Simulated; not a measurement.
# BiF3: the cost of one run

Method: DFT PBE, scalar-relativistic, plane waves, PAW.

2 further runs of the same task are left out: 2 that didn't finish.

## Step 1: The structure to begin with

The structure is cubic, space group Fm-3m (No. 225). The conventional cell has a = 5.785 Å, b = 5.785 Å, c = 5.785 Å, α = 90.00°, β = 90.00°, γ = 90.00°. Around Bi (site symmetry m-3m) lie 8 F at 2.51 Å. F (site symmetry m-3m) is surrounded by 8 F at 2.51 Å. Around F (site symmetry -43m) lie 4 Bi at 2.51 Å and 4 F at 2.51 Å.

Coordinates:

```cif
data_structure
_symmetry_space_group_name_H-M 'P 1'
_symmetry_Int_Tables_number 1
_cell_length_a 4.0908
_cell_length_b 4.0908
_cell_length_c 4.0908
_cell_angle_alpha 60.000
_cell_angle_beta 60.000
_cell_angle_gamma 60.000
_cell_volume 48.41
loop_
_atom_site_label
_atom_site_type_symbol
_atom_site_fract_x
_atom_site_fract_y
_atom_site_fract_z
_atom_site_occupancy
Bi1 Bi 0.00000 0.00000 0.00000 1
F1 F 0.50000 0.50000 0.50000 1
F2 F 0.25000 0.25000 0.25000 1
F3 F 0.75000 0.75000 0.75000 1
```

(A quick probe on a coarse mesh, which set the mesh and smearing, is not shown.)

## Step 3: The relaxation

Input file input.yaml:

```yaml
crystal:
  lattice:
    - [0.0, 2.8926488408, 2.8926488408]
    - [2.8926488408, 0.0, 2.8926488408]
    - [2.8926488408, 2.8926488408, 0.0]
  atoms:
    - { symbol: Bi, position: [0.0, 0.0, 0.0] }
    - { symbol: F, position: [0.5, 0.5, 0.5] }
    - { symbol: F, position: [0.25, 0.25, 0.25] }
    - { symbol: F, position: [0.75, 0.75, 0.75] }
basis:
  ecutwfc: 420
kpoints:
  mp_grid: { grid: [8, 8, 8] }
hamiltonian:
  xc: pbe
scf:
  occupations: { method: gaussian, width: 0.02 }
output:
  forces: true
  stress: true
  eigenvalues: true
relax:
  adjacent_minimum: "off"
  f_tol: 0.005
  max_steps: 80
  cell: { stress_tol: 0.05 }
```

The run is started by

```bash
> dft run input.yaml --threads 2 --pin off --max-ram 5632MiB --backend cpu --events-out ev --progress --plain --runs-dir out
```

Q: Estimate wall time and peak memory on 2 threads of Arm Neoverse V1, shared host.

About 4.1 s, with a peak of 0.33 GiB.
